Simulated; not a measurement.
# Si on a two-dimensional sheet of AlN of the honeycomb type: a line through an energy map

How does the energy of Si on a two-dimensional sheet of AlN of the honeycomb type (8 atoms of substrate and one adsorbate in a 2 × 2 cell) vary with height of Si9 above the plane of Al1, at position of Si9 along the long diagonal of the hexagonal surface cell, from above Al1 = 1.8 Å?

Method: DFT PBE+D3(BJ), scalar-relativistic, plane waves, PAW.

24 further runs of the same task are left out: 1 that didn't finish, 23 set aside as unsound or not needed. Runs told in other sessions of the task aren't counted.

## 1. Starting point

It takes space group P3m1 (No. 156, trigonal). Conventional cell: a = 6.242 Å, b = 6.242 Å, c = 17.000 Å, α = 90.00°, β = 90.00°, γ = 120.00°. Al (site symmetry m) is surrounded by 3 N at 1.80 Å and 1 Si at 2.28 Å. Around Al (site symmetry 3m) lie 3 N at 1.80 Å. N (site symmetry 3m) has 1 Si at 1.39 Å and 3 Al at 1.80 Å in its first shell of neighbours. N (site symmetry m) has 3 Al at 1.80 Å in its first shell of neighbours. Si (site symmetry 3m) has 1 N at 1.39 Å and 3 Al at 2.28 Å in its first shell of neighbours.

Structure file:

```cif
data_structure
_symmetry_space_group_name_H-M 'P 1'
_symmetry_Int_Tables_number 1
_cell_length_a 6.2422
_cell_length_b 6.2422
_cell_length_c 17.0000
_cell_angle_alpha 90.000
_cell_angle_beta 90.000
_cell_angle_gamma 120.000
_cell_volume 573.65
loop_
_atom_site_label
_atom_site_type_symbol
_atom_site_fract_x
_atom_site_fract_y
_atom_site_fract_z
_atom_site_occupancy
Al1 Al 0.16667 0.33333 0.23529 1
Al2 Al 0.16667 0.83333 0.23529 1
Al3 Al 0.66667 0.33333 0.23529 1
Al4 Al 0.66667 0.83333 0.23529 1
N1 N 0.33333 0.16667 0.23529 1
N2 N 0.33333 0.66667 0.23529 1
N3 N 0.83333 0.16667 0.23529 1
N4 N 0.83333 0.66667 0.23529 1
Si1 Si 0.33333 0.16667 0.31706 1
```

This is the geometry of the first run shown, built on a cell relaxed beforehand with the same method.

## 2. The scan

Atoms count from 1 in the order of the input.

Si is moved along a line over the surface and along the normal, above a rigid substrate.

The axes are (1) position of Si9 along the long diagonal of the hexagonal surface cell, from above Al1: 9 values from 0.0 to 4.8 Å, periodic; (2) height of Si9 above the plane of Al1: 8 values from 1.03 to 4.07 Å.

Nothing else is relaxed. Points are written as (first, second).

## 3. The run at (1.8 Å, 1.39 Å)

The cell repeats along c, and a dipole correction in the vacuum removes the field between the copies.

Contents of input.yaml:

```yaml
crystal:
  lattice:
    - [6.242170092, 0.0, 0.0]
    - [-3.121085046, 5.4058778744, 0.0]
    - [0.0, 0.0, 17.0]
  atoms:
    - { symbol: Al, position: [0.1666666667, 0.3333333333, 0.2352941176] }
    - { symbol: Al, position: [0.1666666667, 0.8333333333, 0.2352941176] }
    - { symbol: Al, position: [0.6666666667, 0.3333333333, 0.2352941176] }
    - { symbol: Al, position: [0.6666666667, 0.8333333333, 0.2352941176] }
    - { symbol: "N", position: [0.3333333333, 0.1666666667, 0.2352941176] }
    - { symbol: "N", position: [0.3333333333, 0.6666666667, 0.2352941176] }
    - { symbol: "N", position: [0.8333333333, 0.1666666667, 0.2352941176] }
    - { symbol: "N", position: [0.8333333333, 0.6666666667, 0.2352941176] }
    - { symbol: Si, position: [0.3333333333, 0.1666666667, 0.3170588235], spin: 2.0 }
basis:
  ecutwfc: 420
kpoints:
  mp_grid: { grid: [6, 6, 1] }
hamiltonian:
  xc: pbe
  pseudopotentials: { kind: paw, paw: { folder: soft_1 } }
  dispersion: d3bj
scf:
  occupations: { method: gaussian, width: 0.05 }
output:
  forces: true
  eigenvalues: true
  populations: true
magnetization:
  spin_polarized: true
efield:
  axis: 3
  dipole_correction: true
  ramp_width: 0.04
```

On the command line:

```console
$ dft run input.yaml --threads 1 --pin off --max-ram 3072MiB --backend cpu --events-out ev --progress --plain --runs-dir out
```

Output:

```text
Warning: RAYON_NUM_THREADS=1 ignored (pool sized by the plan → 1); use --threads N
Engine: dft, aarch64-unknown-linux-gnu
Pseudopotentials: kind: paw
Pseudopotential: Al, paw, valence charge 3, recommended cutoff 420 eV (normal), <dir>
Pseudopotential: N, paw, valence charge 5, recommended cutoff 420 eV (normal), <dir>
Pseudopotential: Si, paw, valence charge 4, recommended cutoff 420 eV (normal), <dir>
Functional definition: PBE
  parameter kappa = 0.804
  parameter beta = 0.06672455060314922
  exchange = pbe_x(kappa = kappa, mu = beta*pi^2/3)
  correlation = pbe_c(beta = beta)
Crystal: 9 atoms, lattice volume = 573.655 Å³
Basis set: ecut = 420 eV, 11325 PW (Γ), exchange–correlation on 90×90×240 points (8 copies of the dense FFT grid, shifted against one another)
Bands: 28, of which v1, the nominal top of the filled ones, is band 18 counted from 1 (17 counted from 0)
Symmetry: 6 space group operations
k-points: 7 of 36 (time reversal used)
Non-local potential: Al, projectors of the file, l = 0: 2, l = 1: 2, l = 2: 1
Non-local potential: N, projectors of the file, l = 0: 2, l = 1: 2, l = 2: 1
Non-local potential: Si, projectors of the file, l = 0: 2, l = 1: 2, l = 2: 1
PAW form: soft (Blöchl's): semilocal exchange-correlation on the pseudo side does not see the compensation charge
PAW one-centre angular grid: Al, 110 points (default); XC on 64 Gauss nodes
PAW one-centre angular grid: N, 110 points (default); XC on 64 Gauss nodes
PAW one-centre angular grid: Si, 110 points (default); XC on 64 Gauss nodes
Initial density: superposition of atomic densities (neutral atoms: chi_scale 0, normalization atom)
Starting moments: Σ|m| = 2 μB on 1 of 9 sites
Initial wavefunctions: pseudopotential atomic-orbital guess
Functional: x = pbe(κ = 0.804, μ = 0.2195149727645171), c = pbe(β = 0.06672455060314922)
SCF iter   1: F=—  HF=-4338.098269 eV  |F-HF|=—  |Δ(HF+E_count)|=         —  Δρ=4.35e-2 (↑4.35e-2 ↓4.21e-2)  dr2=5.44e1  dr2_m=1.46e-1  M=2.000 μB ∫|m|=2.003 μB  β_m=0.30  ethr=3.10e-3  p=0.000 e·Å  D=6.37e-8 V/Å  ΔV_dip=-0.00 eV  dr2_dipole=3.06e-2  V_vac-E_F(+/−)=6.87/6.87 eV  ⟨swp⟩=9.9  Hψ=2785  notcnv=0  defer=2
efield: sawtooth ramp at fractional position 0.7562 (placed from the atoms, in the widest stretch of the axis that holds none; the zero of the levels goes with the place), width 0.0400; the density the first Hamiltonian is built on has a dipole p = 0.000 e·Å; the dipole correction subtracts the counter field D = 6.37e-8 V/Å, which shifts the + side's vacuum level by -0.00 eV against the − side's; the planar-averaged density in the ramp window peaks in size at 1.7e-6 e/Å³
preconditioner: auto → Resta (q_TF=auto, 1.720 Å⁻¹)  ε∞=1.6  [insulator: Δε(μ)=0.822 eV  Ē_g=10.894 eV  σ=0.050 eV  W_gap=1.00  n_scr=50 (ndim 8)  ℏωp=8.2 eV  f_vac=0.648  D(μ)=0.00/eV (n_scr^D=0)  ε∞_Penn≈1.6  vacuum switching on, ρ_ref=8.6e-3 e/Å³]
spin=Collinear: Resta preconditioning applied to the charge; magnetization (m = ρ↑ − ρ↓) channel mixes plain (no charge-response kernel on spin).
SCF iter   2: F=—  HF=-4323.051946 eV  |F-HF|=—  |Δ(HF+E_count)|=    1.50e1  Δρ=1.38e-2 (↑1.31e-2 ↓1.38e-2)  dr2=5.04e0  dr2_m=7.93e-2  M=2.000 μB ∫|m|=2.004 μB  β_m=0.30  ethr=3.10e-3  p=-0.100 e·Å  D=-3.17e-2 V/Å  ΔV_dip=0.54 eV  dr2_dipole=4.68e-2  V_vac-E_F(+/−)=5.29/4.75 eV  ⟨swp⟩=4.0  Hψ=1202  notcnv=0  defer=49  κ⁻¹=1.0e0(r=1)
SCF iter   3: F=—  HF=-4321.809174 eV  |F-HF|=—  |Δ(HF+E_count)|=    1.24e0  Δρ=9.19e-3 (↑7.84e-3 ↓9.19e-3)  dr2=8.12e-1  dr2_m=4.69e-2  M=2.000 μB ∫|m|=2.006 μB  β_m=0.30  ethr=3.10e-3  p=-0.252 e·Å  D=-7.95e-2 V/Å  ΔV_dip=1.35 eV  dr2_dipole=1.97e-3  V_vac-E_F(+/−)=4.67/3.32 eV  ⟨swp⟩=3.1  Hψ=905  notcnv=0  defer=54  κ⁻¹=1.6e-2(r=2)
SCF iter   4: F=—  HF=-4321.675621 eV  |F-HF|=—  |Δ(HF+E_count)|=   1.34e-1  Δρ=4.15e-3 (↑3.69e-3 ↓4.15e-3)  dr2=1.67e-1  dr2_m=2.77e-2  M=2.000 μB ∫|m|=2.010 μB  β_m=0.30  ethr=2.26e-3  p=-0.301 e·Å  D=-9.49e-2 V/Å  ΔV_dip=1.61 eV  dr2_dipole=3.94e-6  V_vac-E_F(+/−)=4.44/2.83 eV  ⟨swp⟩=2.9  Hψ=607  notcnv=0  defer=54  κ⁻¹=1.8e-3(r=3)
SCF iter   5: F=—  HF=-4321.683941 eV  |F-HF|=—  |Δ(HF+E_count)|=   8.32e-3  Δρ=2.01e-3 (↑2.01e-3 ↓1.71e-3)  dr2=1.08e-2  dr2_m=1.60e-2  M=2.000 μB ∫|m|=2.014 μB  β_m=0.30  ethr=4.64e-4  p=-0.325 e·Å  D=-1.03e-1 V/Å  ΔV_dip=1.74 eV  dr2_dipole=3.56e-7  V_vac-E_F(+/−)=4.24/2.50 eV  ⟨swp⟩=4.7  Hψ=761  notcnv=0  defer=54  κ⁻¹=1.3e-4(r=4)
SCF iter   6: F=—  HF=-4321.699447 eV  |F-HF|=—  |Δ(HF+E_count)|=   1.55e-2  Δρ=1.46e-3 (↑1.46e-3 ↓1.27e-3)  dr2=2.19e-3  dr2_m=9.36e-3  M=2.000 μB ∫|m|=2.019 μB  β_m=1.20  ethr=3.01e-5  p=-0.322 e·Å  D=-1.01e-1 V/Å  ΔV_dip=1.72 eV  dr2_dipole=3.86e-5  V_vac-E_F(+/−)=4.28/2.56 eV  ⟨swp⟩=2.4  Hψ=737  notcnv=0  defer=53
Mixer restart at iter 6: flushing history
spin-set hold released at iteration 6 (site moments contracting): the magnetisation degrees of freedom join the quasi-Newton model from the next iteration; the mixer history was flushed
SCF iter   7: F=—  HF=-4321.727391 eV  |F-HF|=—  |Δ(HF+E_count)|=   2.79e-2  Δρ=3.29e-4 (↑3.29e-4 ↓3.24e-4)  dr2=1.12e-3  dr2_m=2.95e-4  M=2.000 μB ∫|m|=2.044 μB  β_m=1.20  ethr=6.08e-6  p=-0.325 e·Å  D=-1.02e-1 V/Å  ΔV_dip=1.74 eV  dr2_dipole=1.33e-8  V_vac-E_F(+/−)=4.27/2.53 eV  ⟨swp⟩=3.0  Hψ=921  notcnv=0  defer=53  κ⁻¹=1.0e0(r=1)
density mixer auto → broyden: gapped, with many states about μ (density of states about μ 0.39 of a free-electron gas's, 50 screened modes)
SCF iter   8: F=—  HF=-4321.727814 eV  |F-HF|=—  |Δ(HF+E_count)|=   4.23e-4  Δρ=1.68e-4 (↑1.66e-4 ↓1.68e-4)  dr2=5.23e-4  dr2_m=5.63e-6  M=2.000 μB ∫|m|=2.048 μB  β_m=1.20  ethr=3.11e-6  p=-0.325 e·Å  D=-1.02e-1 V/Å  ΔV_dip=1.74 eV  dr2_dipole=4.19e-8  V_vac-E_F(+/−)=4.26/2.52 eV  ⟨swp⟩=2.1  Hψ=559  notcnv=0  defer=53  κ⁻¹=4.3e-2(r=2)
SCF iter   9: F=—  HF=-4321.727688 eV  |F-HF|=—  |Δ(HF+E_count)|=   1.26e-4  Δρ=9.66e-5 (↑9.04e-5 ↓9.66e-5)  dr2=1.54e-4  dr2_m=2.44e-6  M=2.000 μB ∫|m|=2.049 μB  β_m=1.20  ethr=1.45e-6  p=-0.324 e·Å  D=-1.02e-1 V/Å  ΔV_dip=1.74 eV  dr2_dipole=7.09e-7  V_vac-E_F(+/−)=4.26/2.52 eV  ⟨swp⟩=2.1  Hψ=491  notcnv=0  defer=53  κ⁻¹=8.3e-3(r=3)
SCF iter  10: F=—  HF=-4321.727721 eV  |F-HF|=—  |Δ(HF+E_count)|=   3.33e-5  Δρ=3.09e-5 (↑2.90e-5 ↓3.09e-5)  dr2=1.95e-5  dr2_m=4.45e-7  M=2.000 μB ∫|m|=2.049 μB  β_m=1.20  ethr=4.29e-7  p=-0.325 e·Å  D=-1.03e-1 V/Å  ΔV_dip=1.74 eV  dr2_dipole=2.58e-7  V_vac-E_F(+/−)=4.26/2.52 eV  ⟨swp⟩=2.0  Hψ=590  notcnv=0  defer=53  κ⁻¹=1.6e-3(r=4)
SCF iter  11: F=—  HF=-4321.727686 eV  |F-HF|=—  |Δ(HF+E_count)|=   3.48e-5  Δρ=9.59e-6 (↑9.45e-6 ↓9.59e-6)  dr2=2.17e-6  dr2_m=7.74e-8  M=2.000 μB ∫|m|=2.049 μB  β_m=1.20  ethr=5.42e-8  p=-0.326 e·Å  D=-1.03e-1 V/Å  ΔV_dip=1.75 eV  dr2_dipole=3.35e-8  V_vac-E_F(+/−)=4.26/2.51 eV  ⟨swp⟩=2.0  Hψ=613  notcnv=0  defer=54  κ⁻¹=3.5e-4(r=5)
SCF iter  12: F=—  HF=-4321.727688 eV  |F-HF|=—  |Δ(HF+E_count)|=   1.70e-6  Δρ=4.55e-6 (↑4.55e-6 ↓4.50e-6)  dr2=4.67e-7  dr2_m=5.07e-9  M=2.000 μB ∫|m|=2.049 μB  β_m=1.20  ethr=6.02e-9  p=-0.326 e·Å  D=-1.03e-1 V/Å  ΔV_dip=1.75 eV  dr2_dipole=3.51e-9  V_vac-E_F(+/−)=4.26/2.51 eV  ⟨swp⟩=2.9  Hψ=600  notcnv=0  defer=54  κ⁻¹=6.9e-5(r=6)
SCF iter  13: F=—  HF=-4321.727688 eV  |F-HF|=—  |Δ(HF+E_count)|=   5.16e-8  Δρ=1.91e-6 (↑1.91e-6 ↓1.79e-6)  dr2=5.85e-8  dr2_m=5.50e-10  M=2.000 μB ∫|m|=2.049 μB  β_m=1.20  ethr=2.78e-10  p=-0.326 e·Å  D=-1.03e-1 V/Å  ΔV_dip=1.75 eV  dr2_dipole=1.17e-9  V_vac-E_F(+/−)=4.26/2.51 eV  ⟨swp⟩=19.0  Hψ=3086  notcnv=0  κ⁻¹=2.8e-6(r=7)
SCF iter  14: F=-4321.727688 eV  HF=-4321.727688 eV  |F-HF|=1.60e-8  |Δ(HF+E_count)|=   9.72e-8  Δρ=9.08e-7 (↑8.07e-7 ↓9.08e-7)  dr2=1.23e-8  dr2_m=2.79e-10  M=2.000 μB ∫|m|=2.049 μB  ethr=1.63e-10  p=-0.326 e·Å  D=-1.03e-1 V/Å  ΔV_dip=1.75 eV  dr2_dipole=2.08e-11  V_vac-E_F(+/−)=4.26/2.51 eV  ⟨swp⟩=6.6  Hψ=1421  notcnv=0
SCF 1 converged in 14 iterations: F = -4321.727688 eV  dr2 = 1.23e-8
this state was not tested for a lower state beside it, because the mixer in use, unlike msr1, does not test its closes by its own steps (another_mixer; see scf.mixing.algorithm and scf.lower_state_search)
SCF converged after 14 iterations
Magnetization: 2.0000 μB (19.0000 up, 17.0000 down)
Absolute magnetization: 2.0516 μB (∫|ρ↑−ρ↓|, with the PAW one-centre terms)
Spin contamination: 0.0067 ħ² per cell (⟨S²⟩ above its minimum at these occupations)
Per-site moments (μB) at R_I (Å): [(0.017879224818636238, 0.7433082077310619), (0.017879224818636137, 0.7433082077310617), (0.01787922481863623, 0.7433082077310619), (0.0005367048245023452, 0.7433082077310619), (0.11210514910813424, 0.5733750001237499), (0.036797957436788965, 0.7433082077310619), (0.036797957436788965, 0.7433082077310619), (0.03679795743678899, 0.743308207731062), (0.05106149546997315, 0.5733750001237499)]
Free energy (F): -4321.727688 eV
Harris-Foulkes:  -4321.727688 eV  (|F-HF|=1.60e-8)
Internal energy: -4321.727688 eV  (E = F + TS)
E sigma→0 (E₀):  -4321.727688 eV
Fermi energy:    -1.122480 eV
Dipole field:    D = -0.102756 V/Å  (p = -0.325760 e·Å, saw-weighted, corrected)
Work function:   Φ+ = 4.2594 eV   Φ− = 2.5125 eV
Levels:          The Fermi level and band energies are counted from a zero that moves with the ramp; work functions are not
--- Per-component energies (eV) ---
  E_band       = -321.324822
  E_kinetic    = 674.866951
  E_local      = -8418.349771  (includes V_loc(G=0)·N_el)
  E_nonlocal   = 210.282189
  E_hartree    = 3893.528824
  E_xc         = -450.861591
  E_vxc        = -472.330599  (∫ρ·V_xc dr)
  E_paw        = -2905.898936  (= ΣΔE_a)
  E_vpaw       = -100.887752  (= ΣTr[D̂ρ^β])
  E_aug_tail   = 0.003616  (compensation charges beyond the density's cutoff)
  E_efield     = 0.016737  (sawtooth field / dipole correction)
  E_vefield    = -1.966164  (∫n·V_field dr)
  E_ewald      = 2675.700633
  E_disp       = -1.016340  (pairwise vdW)
  E_smearing   = -0.000000  (= −TS)
  E_closure    = -0.000000  (closes the sum)
  Σ components = -4321.727688   (vs F -4321.727688, Δ=0.00e0)
--- Forces (eV/Å), atoms counted from 1 ---
  atom   1  Al    -3.20833729     1.85233440    -0.11873114
  atom   2  Al    -0.00000000    -3.70466880    -0.11873114
  atom   3  Al     3.20833729     1.85233440    -0.11873114
  atom   4  Al     0.00000000    -0.00000000     0.22938558
  atom   5  N     -0.00000000    -0.00000000   -24.01505616
  atom   6  N      0.24988125     0.14426901    -0.84760860
  atom   7  N     -0.00000000    -0.28853802    -0.84760860
  atom   8  N     -0.24988125     0.14426901    -0.84760860
  atom   9  Si     0.00000000     0.00000000    26.68467462
  max |Σ_I F_I| component: 1.52e-5 eV/Å
--- Band table (eV; the first three rows and the last of 14) ---
  k-point 0 ↑: bands = ["-21.5474", "-17.1430", "-16.1555", "-16.1555", "-11.0966", "-11.0966", "-9.9865", "-8.6179", "-6.6888", "-6.6888", "-5.7961", "-5.3874", "-4.9714", "-4.7859", "-4.7859", "-4.1492", "-4.1492", "-2.0728", "-2.0728", "-0.3856", "1.1019", "1.1019", "1.1574", "1.5862", "1.6662", "2.4046", "2.6483", "2.6483"]
  k-point 1 ↑: bands = ["-21.5426", "-17.1135", "-16.2399", "-16.1660", "-11.0277", "-10.9495", "-9.9761", "-8.4526", "-6.9878", "-6.6701", "-5.7122", "-5.5645", "-5.2285", "-4.8359", "-4.7998", "-4.2982", "-4.1983", "-1.9568", "-1.8841", "-0.1922", "1.0995", "1.3186", "1.3506", "1.7108", "1.7930", "2.3266", "2.7267", "2.8156"]
  k-point 2 ↑: bands = ["-21.5330", "-17.0323", "-16.4262", "-16.1866", "-10.8821", "-10.6152", "-9.9569", "-8.1111", "-7.3907", "-6.6231", "-6.0067", "-5.9294", "-5.5125", "-4.9149", "-4.8965", "-4.4512", "-4.2867", "-1.7319", "-1.5451", "0.2552", "0.9366", "1.6181", "1.8182", "1.8943", "2.1741", "2.4644", "2.9013", "3.0982"]
  k-point 6 ↓: bands = ["-21.2639", "-16.7309", "-16.7179", "-16.0873", "-10.1828", "-10.1384", "-9.4450", "-7.4498", "-7.3843", "-7.2745", "-6.0076", "-5.9657", "-5.3119", "-4.9910", "-4.9803", "-4.2645", "-3.7518", "-0.3432", "-0.1971", "1.1404", "1.1479", "1.1853", "2.2254", "2.4382", "3.1467", "3.4738", "3.4817", "3.5870"]
--- Löwdin populations: 9 sites ---
  site symbol       q [e]    m [muB]
     0     Al      1.9215     0.1343
     1     Al      1.9215     0.1343
     2     Al      1.9215     0.1343
     3     Al      1.8254     0.0046
     4      N      6.0975     0.2195
     5      N      6.0547     0.0550
     6      N      6.0547     0.0550
     7      N      6.0547     0.0550
     8     Si      3.6687     1.1278
  spilling = 0.013326 (of n_electrons = 36.000000)
```

Run time: 34 s. Hardware: 1 thread of Arm Neoverse V2, shared host; peak memory 0.71 GiB.

Read from this run: gap on the mesh 0.49 eV (a mesh can miss band crossings, so it may be none); dipole along +c -0.326 e·Å per cell.

(Part 1 of 4 ends here.)
